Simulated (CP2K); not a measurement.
# AlSiH4SF (SMILES [F][AlH][S][SiH3]) at MNDOD, part 2 of 2

CP2K 2026.2.

**3. The doublet anion at the same level**

Contents of mol.inp:

```
&GLOBAL
 PROJECT mol
 RUN_TYPE ENERGY
 PRINT_LEVEL MEDIUM
&END GLOBAL

&FORCE_EVAL
 METHOD Quickstep
 &DFT
  CHARGE -1
  MULTIPLICITY 2
  UNRESTRICTED_KOHN_SHAM T
  &QS
   METHOD MNDOD
   EPS_DEFAULT 1.0E-10
   &SE
    &COULOMB
     CUTOFF [angstrom] 50
     RC_RANGE [angstrom] 0
    &END COULOMB
    &EXCHANGE
     CUTOFF [angstrom] 50
     RC_RANGE [angstrom] 0
    &END EXCHANGE
   &END SE
  &END QS
  # no periodic images
  &POISSON
   PERIODIC NONE
   POISSON_SOLVER ANALYTIC
  &END POISSON
  # SCF settings
  &SCF
   SCF_GUESS ATOMIC
   EPS_SCF 1.0E-06
   MAX_SCF 80
   ADDED_MOS 8
   &DIAGONALIZATION
    ALGORITHM STANDARD
   &END DIAGONALIZATION
   &MIXING
    METHOD DIRECT_P_MIXING
    ALPHA 0.4
   &END MIXING
  &END SCF
  &PRINT
   &MOMENTS
    PERIODIC F
    REFERENCE COM
    MAX_MOMENT 1
   &END MOMENTS
   &MO ON
    ENERGIES T
    OCCUPATION_NUMBERS T
    NDIGITS 6
    &EACH
     QS_SCF 0
    &END EACH
    ADD_LAST NUMERIC
   &END MO
   &HIRSHFELD OFF
   &END HIRSHFELD
  &END PRINT
 &END DFT
 &SUBSYS
  # box in angstrom
  &CELL
   ABC [angstrom] 15.8 16.5 14.6
   PERIODIC NONE
  &END CELL
  &COORD
   F      1.995970     1.879730     1.310130
   Al     1.497210     1.148830    -0.080410
   S      0.975130    -0.958280    -0.285590
   Si    -1.165320    -1.010780     0.041040
   H      1.439810     2.073670    -1.277910
   H     -1.476380    -0.490400     1.369110
   H     -1.445280    -2.431860    -0.087450
   H     -1.821140    -0.210900    -0.988920
  &END COORD
  &TOPOLOGY
   &CENTER_COORDINATES
   &END CENTER_COORDINATES
  &END TOPOLOGY
 &END SUBSYS
&END FORCE_EVAL
```

The run is started by

```
$ OMP_NUM_THREADS=1 cp2k.psmp mol.inp > mol.out
```

Standard output:

```text
CP2K| version string:                                       CP2K version 2026.2
 CP2K| Input file name                                                   mol.inp

 GLOBAL| Basis set file name                                           BASIS_SET
 GLOBAL| Potential file name                                           POTENTIAL
 GLOBAL| Coordinate file name                                      __STD_INPUT__
 GLOBAL| Method name                                                        CP2K
 GLOBAL| Project name                                                        mol
 GLOBAL| Run type                                                         ENERGY
 GLOBAL| FFT library                                                       FFTW3
 GLOBAL| Diagonalization library                                       ScaLAPACK
 GLOBAL| Global print level                                               MEDIUM
 GLOBAL| Total number of message passing processes                             1
 GLOBAL| Number of threads for this process                                    1
 GLOBAL| CPU model name                          Intel(R) Xeon(R) Platinum 8488C

 CELL| Volume [angstrom^3]:                                          3806.220000
 CELL| Vector a [angstrom]:      15.800     0.000     0.000   |a| =    15.800000
 CELL| Vector b [angstrom]:       0.000    16.500     0.000   |b| =    16.500000
 CELL| Vector c [angstrom]:       0.000     0.000    14.600   |c| =    14.600000
 CELL| Angle (b,c), alpha [degree]:                                    90.000000
 CELL| Angle (a,c), beta  [degree]:                                    90.000000
 CELL| Angle (a,b), gamma [degree]:                                    90.000000
 CELL| Numerically orthorhombic:                                             YES
 CELL| Periodicity                                                          NONE

 GENERATE|  Preliminary Number of Bonds generated:                             0
 GENERATE|  Achieved consistency in connectivity generation.

                                   2008 - 2015

 SEMIEMPIRICAL|                             Coulomb Integral cutoff/taper values
 SEMIEMPIRICAL| Cutoff [a.u.]                                             94.486
 SEMIEMPIRICAL| Taper  [a.u.]                                             94.486
 SEMIEMPIRICAL| Range  [a.u.]                                              0.000

 SEMIEMPIRICAL|                            Exchange Integral cutoff/taper values
 SEMIEMPIRICAL| Cutoff [a.u.]                                             94.486
 SEMIEMPIRICAL| Taper  [a.u.]                                             94.486
 SEMIEMPIRICAL| Range  [a.u.]                                              0.000

 ATOMIC KIND INFORMATION

  1. Atomic kind: F                                     Number of atoms:       1

     Orbital Basis Set                                           Fluorine_STO-6G

       Number of orbital shell sets:                                           2
       Number of orbital shells:                                               2
       Number of primitive Cartesian functions:                               12
       Number of Cartesian basis functions:                                    4
       Number of spherical basis functions:                                    4
       Norm type:                                                              2

     AE Potential information for                                       Fluorine
       Gaussian exponent of the core charge distribution:               3.858025
       Electronic configuration (s p d ...):                       2   5   0   0

  2. Atomic kind: Al                                    Number of atoms:       1

     Orbital Basis Set                                          Aluminium_STO-6G

       Number of orbital shell sets:                                           3
       Number of orbital shells:                                               3
       Number of primitive Cartesian functions:                               18
       Number of Cartesian basis functions:                                   10
       Number of spherical basis functions:                                    9
       Norm type:                                                              2

     AE Potential information for                                      Aluminium
       Gaussian exponent of the core charge distribution:               1.436369
       Electronic configuration (s p d ...):                       2   1   0   0

  3. Atomic kind: S                                     Number of atoms:       1

     Orbital Basis Set                                             Sulfur_STO-6G

       Number of orbital shell sets:                                           3
       Number of orbital shells:                                               3
       Number of primitive Cartesian functions:                               18
       Number of Cartesian basis functions:                                   10
       Number of spherical basis functions:                                    9
       Norm type:                                                              2

     AE Potential information for                                         Sulfur
       Gaussian exponent of the core charge distribution:               1.922338
       Electronic configuration (s p d ...):                       2   4   0   0

  4. Atomic kind: Si                                    Number of atoms:       1

     Orbital Basis Set                                            Silicon_STO-6G

[... 100 lines left out ...]
  Step     Update method      Time    Convergence         Total energy    Change
[... 72 lines left out ...]
  *** SCF run converged in    70 steps ***

  Core-core repulsion energy [eV]:                           1110.36086807141828
  Core Hamiltonian energy [eV]:                             -1434.48739407737003
  Two-electron integral energy [eV]:                        -1081.91497458040340
  Electronic energy [eV]:                                   -1975.44488136757195

  Total energy [eV]:                                         -865.08401329615356

  Atomic reference energy [eV]:                               858.14236460682707
  Heat of formation [kcal/mol]:                              -160.07823431542275

 MO| ALPHA EIGENVALUES AND OCCUPATION NUMBERS
 MO|
 MO|  Index      Eigenvalue [a.u.]        Eigenvalue [eV]             Occupation
 MO|      1              -1.423613             -38.738471               1.000000
 MO|      2              -0.607492             -16.530704               1.000000
 MO|      3              -0.500446             -13.617819               1.000000
[... 17 lines of this table left out ...]
 MO|     21               0.567383              15.439286               0.000000
 MO| Sum:                                                              13.000000
 MO| E(Fermi):           -0.036466 a.u.         -0.992291 eV
 MO| Band gap:            0.222193 a.u.          6.046179 eV

 MO| BETA EIGENVALUES AND OCCUPATION NUMBERS
 MO|
 MO|  Index      Eigenvalue [a.u.]        Eigenvalue [eV]             Occupation
 MO|      1              -1.419114             -38.616059               1.000000
 MO|      2              -0.606100             -16.492827               1.000000
 MO|      3              -0.500419             -13.617087               1.000000
[... 16 lines of this table left out ...]
 MO|     20               0.357785               9.735835               0.000000
 MO| Sum:                                                              12.000000
 MO| E(Fermi):           -0.216675 a.u.         -5.896033 eV
 MO| Band gap:            0.404401 a.u.         11.004320 eV

 POPULATION ANALYSIS

 # Atom  Element  Kind  Atomic population (alpha,beta)   Net charge  Spin moment
      1     F        1           3.674744     3.642620    -0.317363     0.032124
      2     Al       2           1.989184     1.028292    -0.017477     0.960892
      3     S        3           3.209551     3.237447    -0.446999    -0.027896
[... 4 lines of this table left out ...]
      8     H        5           0.636208     0.636342    -0.272550    -0.000134
 # Total charge and spin        13.000000    12.000000    -1.000000

 SE_DIPOLE| Dipole type                                             non-periodic
 SE_DIPOLE| Moment [a.u.]           1.22673413       1.36540876      -0.44368423
 SE_DIPOLE| Moment [Debye]          3.11804684       3.47052256      -1.12773272
 SE_DIPOLE| Derivative [a.u.]       0.00000000       0.00000000       0.00000000

 ENERGY| Total FORCE_EVAL ( QS ) energy [hartree]            -31.791253905218817

 MEMORY| Estimated peak process memory [MiB]                                 188

 -------------------------------------------------------------------------------
 ----                             MULTIGRID INFO                            ----
 -------------------------------------------------------------------------------
 total grid count     :          5256              cutoff [a.u.]            1.00

 -------------------------------------------------------------------------------
 -                                                                             -
 -                                T I M I N G                                  -
 -                                                                             -
 -------------------------------------------------------------------------------
 SUBROUTINE                       CALLS  ASD         SELF TIME        TOTAL TIME
                                MAXIMUM       AVERAGE  MAXIMUM  AVERAGE  MAXIMUM
 CP2K                                 1  1.0    0.005    0.005    0.295    0.295
 qs_energies                          1  2.0    0.000    0.000    0.284    0.284
 scf_env_do_scf                       1  3.0    0.000    0.000    0.281    0.281
 scf_env_do_scf_inner_loop           70  4.0    0.005    0.005    0.281    0.281
 qs_scf_new_mos                      70  5.0    0.001    0.001    0.202    0.202
 calculate_dm_sparse                140  6.0    0.001    0.001    0.105    0.105
 cp_dbcsr_plus_fm_fm_t              140  7.0    0.001    0.001    0.104    0.104
 dbcsr_multiply_generic             140  8.0    0.004    0.004    0.078    0.078
 qs_ks_update_qs_env                 70  5.0    0.000    0.000    0.065    0.065
 rebuild_ks_matrix                   70  6.0    0.000    0.000    0.062    0.062
 build_se_fock_matrix                70  7.0    0.001    0.001    0.062    0.062
 eigensolver_simple                 140  6.0    0.003    0.003    0.047    0.047
 cp_fm_syevd                        140  7.0    0.001    0.001    0.043    0.043
 make_m2s                           280  9.0    0.003    0.003    0.042    0.042
 build_fock_matrix_coulomb           70  8.0    0.013    0.013    0.040    0.040
 -------------------------------------------------------------------------------

 -------------------------------------------------------------------------------
```

Wall time 1.2 s (1 thread of Intel Xeon Platinum 8488C (Sapphire Rapids), shared host); peak memory 0.19 GiB.

**4. What came out**

This closing draws on all 2 parts.

Level: MNDOD.

| quantity | value |
| --- | --- |
| singlet AlSiH4SF: total energy | -31.76438 Eh |
| singlet AlSiH4SF: dipole moment | 1.24 D |
| singlet AlSiH4SF: HOMO energy | -10.98 eV |
| singlet AlSiH4SF: heat of formation | -143.2 kcal/mol |
| doublet anion: total energy | -31.79125 Eh |
| doublet anion: HOMO energy (highest over α and β) | -0.99 eV |
| doublet anion: LUMO energy (lowest over α and β) | 5.05 eV |
| doublet anion: heat of formation | -160.1 kcal/mol |
| vertical electron affinity (to the doublet anion) | 0.731 eV |

**Reading.** At fixed nuclei the extra electron is bound by 0.73 eV (70.6 kJ/mol). A minimal valence basis can't be trusted even for the sign of an electron affinity.
